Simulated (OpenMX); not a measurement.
Runs of OpenMX 3.8.5 on SiTe. It takes space group Pm-3m (No. 221, cubic). The conventional cell has a = 3.768 Å, b = 3.768 Å, c = 3.768 Å, α = 90.00°, β = 90.00°, γ = 90.00°. Around Si (site symmetry m-3m) lie 8 Te at 3.26 Å. Te (site symmetry m-3m) has 8 Si at 3.26 Å as nearest neighbours. The cell was built by a generator and needn't be a form met in nature.

```csv
task,level,potentials or basis,spin,cell,SCF threshold,optimiser,force threshold,max steps of the ions,pressure (GPa),moment (μB)
band structure,PBE,"OpenMX 2013 PBE set, Si7.0-s2p2d1, Te7.0-s3p2d2f1, grid cutoff 500 Ry","non-collinear, zero start, SOC",as given,1e-07 Ha,-,-,-,-,0.00
band structure,LDA,"OpenMX 2013 LDA set, Si7.0-s2p2d1, Te7.0-s3p2d2f1, grid cutoff 500 Ry",off,as given,1e-08 Ha,-,-,-,(a),-
relaxation of cell and atoms,LDA,"OpenMX 2013 LDA set, Si7.0-s2p1d1, Te7.0-s3p2d2, grid cutoff 500 Ry",off,"relaxed from: as made, not relaxed: species swapped into the DyCu type (Pm-3m, No. 221)",1e-08 Ha,RFC5,1.0e-3 Ha/bohr,30,0.6,-
band structure,PBE,"OpenMX 2013 PBE set, Si7.0-s2p2d1, Te7.0-s3p2d2f1, grid cutoff 500 Ry",off,as given,1e-08 Ha,-,-,-,-5.2,-
band structure,PBE,"OpenMX 2013 PBE set, Si7.0-s2p2d1, Te7.0-s3p2d2f1, grid cutoff 500 Ry","non-collinear, zero start",as given,1e-07 Ha,-,-,-,-,0.00
```

Alike in all rows: k mesh 5 × 5 × 5; smearing fermi-dirac 0.05 eV.

**Question.** Estimate the missing entries.

**Answer.** (a) -8.0.

Caveats: the basis of atomic orbitals isn't converged, which shifts pressures, moduli and gaps; total energies with and without spin-orbit coupling shouldn't be compared in this program (some runs); the energies along the path lack the entropy term of the smearing (some runs).

Not every run made on this cell is shown here.

Wall-clock times with 2 atoms in the input: LDA band structure, 52 s; PBE band structure (2 runs), 53 s to 3.2 min each; PBE band structure with spin-orbit coupling, 3.4 min; LDA cell relaxation, 4.1 min. They ran on one thread of various AMD EPYC, Arm Neoverse and Intel Xeon processors. Launch command: `openmx SiTe.dat -nt 1 > SiTe.std`. The times give a sense of scale, and aren't a controlled comparison. The hosts were shared, so the times are rough.
